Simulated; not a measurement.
Working through energies of removing a hydrogen of C2H5AlO2, SMILES [CH3][AlH][C](=O)O

With the program, Python API.

The cells in order, each with its output:

```python
import dft

BASIS_SET = "def2-SVPD"
XC = "PBE"
DISPERSION = "d4"


def total_energy(molecule, charge=0, unpaired=0):
    calc = (
        molecule.calculation()
        .basis(gaussian=BASIS_SET)
        .functional(XC, dispersion=DISPERSION)
    )
    if charge:
        calc = calc.charge(charge)
    if unpaired:
        calc = calc.spin("collinear", total=unpaired)
    return calc.run(threads=1).report["free_energy_ev"]
```

```python
def without(molecule, index):
    rest = dft.Crystal.molecule()
    for i, site in enumerate(molecule.cartesian_sites):
        if i != index:
            rest = rest.atom(site.symbol, site.position_ang)
    return rest
```

```python
geometry_ang = [
    ("C", [-1.7612, -0.145, 0.1255]),
    ("Al", [-0.0031, -0.4061, 0.8836]),
    ("C", [1.5518, 0.1423, -0.1528]),
    ("O", [2.8054, -0.1911, 0.2479]),
    ("O", [1.4356, 0.8953, -1.3096]),
    ("H", [-2.0907, -0.9504, -0.5212]),
    ("H", [-1.771, 0.8239, -0.4996]),
    ("H", [-2.5083, 0.0303, 0.9282]),
    ("H", [0.1823, -1.4435, 2.1099]),
    ("H", [2.2424, 1.1931, -1.8088]),
]
molecule = dft.Crystal.molecule()
for symbol, xyz in geometry_ang:
    molecule = molecule.atom(symbol, xyz)

whole = total_energy(molecule, 0)
hydrogen = total_energy(dft.Crystal.molecule().atom("H", (0, 0, 0)), 0, 1)
print(f"E(molecule) = {whole:.5f} eV, E(H) = {hydrogen:.5f} eV")
for index in [7, 8, 9]:
    radical = total_energy(without(molecule, index), 0, 1)
    print(f"H{index}: homolysis {23.060548 * (radical + hydrogen - whole):.1f} kcal/mol")
    anion = total_energy(without(molecule, index), -1)
    print(f"H{index}: loss of a proton {23.060548 * (anion - whole):.1f} kcal/mol")
```

    E(molecule) = -12828.98112 eV, E(H) = -13.56840 eV
    H7: homolysis 110.9 kcal/mol
    H7: loss of a proton 385.7 kcal/mol
    H8: homolysis 81.6 kcal/mol
    H8: loss of a proton 372.7 kcal/mol
    H9: homolysis 102.3 kcal/mol
    H9: loss of a proton 343.8 kcal/mol

Reading the output:
- Total energies depend on the basis set; only differences at equal settings carry meaning.
- The geometry is a force-field or estimated start, not a minimum of this method, and the basis set is short of its limit. All parts are taken at fixed geometry, without zero-point energy.

Run times: 9 timed runs behind this needed 0.06 to 66 s of wall time each (median 5.4 s), on one thread of Intel Xeon Platinum 8375C (Ice Lake). The hosts were shared, so the times are rough. The program was a development build.
